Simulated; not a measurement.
# Rb2Os: from a guess to a relaxed structure, part 2 of 2

The task: take a trial cell of Rb2Os to zero force and stress.

DFT PBE, scalar-relativistic, plane waves, PAW. The steps go on from the part before.

## (4) Spin check on a coarse mesh

Contents of input.yaml:

```yaml
crystal:
  lattice:
    - [3.2128832404, 0.0, 0.0]
    - [-1.6064416202, 2.7824385055, 0.0]
    - [0.0, 0.0, 10.2750454017]
  atoms:
    - { symbol: Rb, position: [0.3333333333, 0.6666666667, 0.2624861741] }
    - { symbol: Rb, position: [0.6666666667, 0.3333333333, 0.7375138259] }
    - { symbol: Os, position: [0.0, 0.0, 0.0], spin: 1.0 }
basis:
  ecutwfc: 420
kpoints:
  mp_grid: { grid: [6, 6, 2] }
hamiltonian:
  xc: pbe
scf:
  occupations: { method: gaussian, width: 0.1 }
  lower_state_search: "off"
output:
  forces: true
  stress: true
  eigenvalues: true
  populations: true
magnetization:
  spin_polarized: true
```

Started as:

```sh
$ dft run input.yaml --threads 1 --pin off --max-ram 2048MiB --backend cpu --events-out ev --progress --plain --runs-dir out
```

What it wrote, shortened:

```text
[...]
SCF converged after 19 iterations
Magnetization: 0.4072 μB (17.2036 up, 16.7964 down)
Absolute magnetization: 0.7223 μB (∫|ρ↑−ρ↓|, with the PAW one-centre terms)
Spin contamination: 0.0902 ħ² per cell (⟨S²⟩ above its minimum at these occupations)
Per-site moments (μB) at R_I (Å): [(-0.015392462184778768, 1.3253143366460272), (-0.015392462184778704, 1.3253143366460272), (0.538823203027123, 1.3253143366460272)]
Free energy (F): -17914.143166 eV
[...]
E sigma→0 (E₀):  -17914.137654 eV
Entropy (-TS):   -0.011024 eV (-3.675 meV/atom)
Fermi energy:    9.577209 eV
[...]
--- Forces (eV/Å), atoms counted from 1 ---
  atom   1  Rb     0.00000000    -0.00000000     0.02018995
  atom   2  Rb     0.00000000     0.00000000    -0.02018995
  atom   3  Os     0.00000000     0.00000000     0.00000000
[...]
--- Stress (GPa, compression-positive) ---
        0.226069       0.000000       0.000000
       -0.000000       0.226069       0.000000
        0.000000      -0.000000      -0.016314
  P = ⅓ Tr σ = 0.1453 GPa (1.453 kbar)
--- Band table (eV; the first three rows and the last of 28) ---
  k-point 0 ↑: bands = ["-75.7250", "-35.1424", "-35.1424", "-35.0439", "-19.8065", "-19.8021", "-3.8745", "-3.7276", "-2.4176", "-2.4176", "-2.4148", "-2.4148", "4.5319", "7.4967", "8.6117", "8.6117", "9.0170", "9.0904", "9.6705", "9.6705", "11.2481", "12.2457"]
[...]
--- Löwdin populations: 3 sites ---
  site symbol       q [e]    m [muB]
     0     Rb      8.4639    -0.0524
     1     Rb      8.4639    -0.0524
     2     Os     16.4972     0.5714
  spilling = 0.016911 (of n_electrons = 34.000000)
```

It took 6.1 s on 1 thread of Intel Xeon Platinum 8375C at 2.90GHz (Ice Lake), shared host; peak memory 0.4 GiB.

Per atom:

```csv
atom,moment in the atom's sphere (μB),Löwdin electrons
Rb1,-0.02,8.46
Rb2,-0.02,8.46
Os3,0.54,16.50
```

The Löwdin counts miss 0.58 of the 34 electrons, which the atomic orbitals do not span, so they are no charges.

The same cell is solved with trial moments on Os. The largest site moment that stays is 0.54 μB and the cell's total 0.41 μB. The workflow keeps spin only above 0.25 μB on a site, so spin is kept from here on.

## (5) Relaxation on the finer mesh

The end of the coarse run is made exact in the group found at a tolerance of 0.06 Å and reduced to its primitive cell.

Contents of input.yaml:

```yaml
crystal:
  lattice:
    - [3.2128832404, 0.0, 0.0]
    - [-1.6064416202, 2.7824385055, 0.0]
    - [0.0, 0.0, 10.2750454017]
  atoms:
    - { symbol: Rb, position: [0.3333333333, 0.6666666667, 0.2624861741] }
    - { symbol: Rb, position: [0.6666666667, 0.3333333333, 0.7375138259] }
    - { symbol: Os, position: [0.0, 0.0, 0.0], spin: 0.59 }
basis:
  ecutwfc: 420
kpoints:
  mp_grid: { grid: [18, 18, 6] }
hamiltonian:
  xc: pbe
scf:
  occupations: { method: gaussian, width: 0.1 }
output:
  forces: true
  stress: true
  eigenvalues: true
  populations: true
  write_density: true
  write_potential: true
  elf: true
  volumetric_format: npy
magnetization:
  spin_polarized: true
relax:
  adjacent_minimum: "off"
  f_tol: 0.01
  max_steps: 80
  cell: { stress_tol: 0.05 }
```

Started as:

```sh
$ dft run input.yaml --threads 1 --pin off --max-ram 2048MiB --backend cpu --events-out ev --progress --plain --runs-dir out
```

What it wrote, shortened:

```text
Warning: RAYON_NUM_THREADS=1 ignored (pool sized by the plan → 1); use --threads N
[...]
[... 4 set-up lines as earlier in the session ...]
[...]
Crystal: 3 atoms, lattice volume = 91.855 Å³
Basis set: ecut = 420 eV, 1799 PW (Γ), exchange–correlation on 48×48×144 points (8 copies of the dense FFT grid, shifted against one another)
Bands: 22, of which v1, the nominal top of the filled ones, is band 17 counted from 1 (16 counted from 0)
[... 1 set-up line as earlier in the session ...]
Space group: P-3m1 (ITA 164), of the structure as read, at distance tolerance 4.5e-5 Å
Magnetic group: BNS 164.85 (UNI 1315), of the structure as read, at distance tolerance 4.5e-5 Å
k-points: 202 of 1944
[...]
Starting moments: Σ|m| = 0.59 μB on 1 of 3 sites
[...]
--- Band table (eV; the first three rows and the last of 404) ---
[... band rows left out ...]
[...]
--- Relaxed structure (4 steps of the walk, 4 accepted, 1 SCFs on fresh bases) ---
  F+E_penalty+E_count = -17914.10452727 eV   max|allowed force component| = 7.537e-4 eV/Å   (the final SCF, on the basis selected at the relaxed cell)
  cell:  # Å, volume = 92.7307 Å³
    - [3.2463563330790577, -8.045605846056729e-33, -1.8123408200405182e-19]
    - [-1.6231781665395288, 2.81142705418296, 9.061704100202465e-20]
    - [-5.796004030080532e-19, -9.356531096044676e-33, 10.160165036274615]
  atoms:
    - { symbol: Rb, position: [0.33333333333333337, 0.6666666666666667, 0.26574884510419994] }
    - { symbol: Rb, position: [0.6666666666666665, 0.33333333333333337, 0.7342511548958001] }
    - { symbol: Os, position: [-8.860253801432496e-34, 1.2305305040422252e-34, 1.758633222691363e-21] }
--- Löwdin populations: 3 sites ---
  site symbol       q [e]    m [muB]
     0     Rb      8.4863    -0.0088
     1     Rb      8.4863    -0.0088
     2     Os     16.4649     1.0455
  spilling = 0.016548 (of n_electrons = 34.000000)
```

Run time: 5.9 min. Hardware: 1 thread of Intel Xeon Platinum 8375C at 2.90GHz (Ice Lake), shared host; peak memory 0.87 GiB.

Relaxation path:

```csv
step,E - E(step 1) (eV/cell),largest force component (eV/Å),pressure (GPa),volume (Å³)
1,0.0000,0.0496,0.46,91.86
2,-0.0044,0.0383,0.04,91.92
3,-0.0055,0.0046,-0.02,92.74
4,-0.0055,0.0008,-0.01,92.73
5,-0.0056,0.0008,-0.01,92.73
```

Step 1 is the start. Step 5 repeats the geometry before it on a plane-wave basis chosen anew for that cell, so its energy need not be comparable with the rows above.

|  | before | after | change |
| --- | --- | --- | --- |
| a (Å) | 3.213 | 3.246 | +1.0 % |
| b (Å) | 3.213 | 3.246 | +1.0 % |
| c (Å) | 10.275 | 10.160 | -1.1 % |
| volume (Å³/atom) | 30.62 | 30.91 | +1.0 % |
| shortest distance (Å) | 3.213 | 3.246 | +1.0 % |
| space group (0.01 Å) | P-3m1 | P-3m1 | same |

Forces and stress were held to the start's 12 operations: a distortion of lower symmetry was not tested.

Site by site:

```csv
atom,moment in the atom's sphere (μB),Löwdin electrons
Rb1,-0.01,8.49
Rb2,-0.01,8.49
Os3,0.97,16.46
```

The Löwdin counts miss 0.56 of the 34 electrons, which the atomic orbitals do not span, so they are no charges.

Density in a lattice plane of the grid's cell (edges 3.25 and 10.16 Å, at 0.000 of the third edge), which holds Os.

Ten even steps from '0' (0.02 e/Å³) to '9' (7.75 e/Å³):
```
74100014
10000000
00000000
00000000
00000000
00000000
00000000
00000000
00000000
00000000
00000000
00000000
00000000
00000000
00000000
00000000
00000000
10000000
74100014
98200028
```
Columns run along the first of these edges and rows up along the second, over one cell in 8 and 20 even steps from the bottom left corner. Atoms in the plane (fractional): Os at (1.00, 0.00).

ELF in the same plane.

Ten even steps from '0' (0.02) to '9' (0.83):
```
77434347
54332334
54210124
11146411
00499940
00499940
00145410
10000000
54211124
76544456
54211124
10000000
00145410
00499940
00499940
11146411
54210124
54332334
77434347
27534357
```
Columns run along the first of these edges and rows up along the second, over one cell in 8 and 20 even steps from the bottom left corner. Atoms in the plane (fractional): Os at (1.00, 0.00).

Both are smooth fields of the valence electrons: close to the nuclei they are not physical.

Spin density (up less down) in a lattice plane of the grid's cell (edges 3.25 and 10.16 Å, at 0.000 of the third edge), which holds Os.

Ten even steps from '0' (0.00 e/Å³) to '9' (0.32 e/Å³):
```
29400049
01100011
00000000
00000000
00000000
00000000
00000000
00000000
00000000
00000000
00000000
00000000
00000000
00000000
00000000
00000000
00000000
01100011
29400049
64100014
```
Columns run along the first of these edges and rows up along the second, over one cell in 8 and 20 even steps from the bottom left corner. Atoms in the plane (fractional): Os at (1.00, 0.00).

Outside the cores ELF peaks at 0.60 between the atoms, 3.0 Å from Rb; 0.50 beside Os, off the lines to its neighbours, 1.4 Å from Os.

## (6) Changed: chi_scale 0.0

Contents of input.yaml:

```yaml
crystal:
  lattice:
    - [3.2463563331, 0.0, 0.0]
    - [-1.6231781665, 2.8114270542, 0.0]
    - [0.0, 0.0, 10.1601650363]
  atoms:
    - { symbol: Rb, position: [0.3333333333, 0.6666666667, 0.2657488451] }
    - { symbol: Rb, position: [0.6666666667, 0.3333333333, 0.7342511549] }
    - { symbol: Os, position: [0.0, 0.0, 0.0], spin: 0.59 }
basis:
  ecutwfc: 420
kpoints:
  mp_grid: { grid: [18, 18, 6] }
hamiltonian:
  xc: pbe
scf:
  occupations: { method: gaussian, width: 0.1 }
  initial_density: { chi_scale: 0.0 }
output:
  forces: true
  eigenvalues: true
  stress: true
magnetization:
  spin_polarized: true
```

Started as:

```sh
$ dft run input.yaml --threads 1 --pin off --max-ram 2048MiB --backend cpu --events-out ev --progress --plain --runs-dir out
```

What it wrote, shortened:

```text
Warning: RAYON_NUM_THREADS=1 ignored (pool sized by the plan → 1); use --threads N
[...]
[... 4 set-up lines as earlier in the session ...]
[...]
Crystal: 3 atoms, lattice volume = 92.731 Å³
Basis set: ecut = 420 eV, 1845 PW (Γ), exchange–correlation on 48×48×144 points (8 copies of the dense FFT grid, shifted against one another)
Bands: 22, of which v1, the nominal top of the filled ones, is band 17 counted from 1 (16 counted from 0)
[... 2 set-up lines as earlier in the session ...]
Magnetic group: BNS 164.85 (UNI 1315), of the structure as read, at distance tolerance 4.5e-5 Å
k-points: 202 of 1944
[...]
Starting moments: Σ|m| = 0.59 μB on 1 of 3 sites
[...]
SCF converged after 15 iterations
Magnetization: 0.9914 μB (17.4957 up, 16.5043 down)
Absolute magnetization: 1.0957 μB (∫|ρ↑−ρ↓|, with the PAW one-centre terms)
Spin contamination: 0.0303 ħ² per cell (⟨S²⟩ above its minimum at these occupations)
Per-site moments (μB) at R_I (Å): [(-0.008229871532952062, 1.3391219874034888), (-0.00822987153295214, 1.3391219874034888), (0.9744662428174486, 1.3391219874034888)]
Free energy (F): -17914.104527 eV
[...]
E sigma→0 (E₀):  -17914.097468 eV
Entropy (-TS):   -0.014119 eV (-4.706 meV/atom)
Fermi energy:    9.414507 eV
[...]
--- Forces (eV/Å), atoms counted from 1 ---
  atom   1  Rb    -0.00000000    -0.00000000    -0.00078242
  atom   2  Rb     0.00000000     0.00000000     0.00078242
  atom   3  Os     0.00000000    -0.00000000     0.00000000
[...]
--- Stress (GPa, compression-positive) ---
       -0.004407      -0.000000       0.000000
       -0.000000      -0.004407       0.000000
        0.000000       0.000000      -0.018066
  P = ⅓ Tr σ = -0.0090 GPa (-0.090 kbar)
--- Band table (eV; the first three rows and the last of 404) ---
[... band rows left out ...]
[...]
```

Run time: 74 s. Hardware: 1 thread of Intel Xeon Platinum 8375C at 2.90GHz (Ice Lake), shared host; peak memory 0.83 GiB.

```csv
run,ending,energy change,pressure (GPa),gap (eV),abs. moment (μB),force (eV/Å),cycles,time
step 5,converged,0,0.0,0.00,1.10,0.00,-,5.9 min
variant,converged,0.0 meV/atom,0.0,0.00,1.10,0.00,15,74 s
```

The changed start doesn't alter the result here (within 0.5 meV/atom).

## (7) Outcome

What follows sums up all 2 parts. Changes of volume or cell count from the first structure of part 1.

| quantity | value |
| --- | --- |
| symmetry at the end (tolerance 0.05 Å) | space group P-3m1 (No. 164) |
| conventional cell | a = 3.246 Å, b = 3.246 Å, c = 10.160 Å, α = 90.00°, β = 90.00°, γ = 120.00° |
| volume | 30.91 Å³/atom |
| energy over the elements | +1.72 eV/atom |
| gap on the mesh | none (metal) |
| total moment | 0.99 μB/cell |

**Reading.** The space group P-3m1 (No. 164) is kept, and the volume per atom shrinks by 51.5 % from the first guess. With a positive formation energy it can't be a ground state. No finished test with a distortion of lower symmetry is shown, so the end may be a saddle point. The runs treat Os without spin-orbit coupling. Other magnetic orders were not searched.
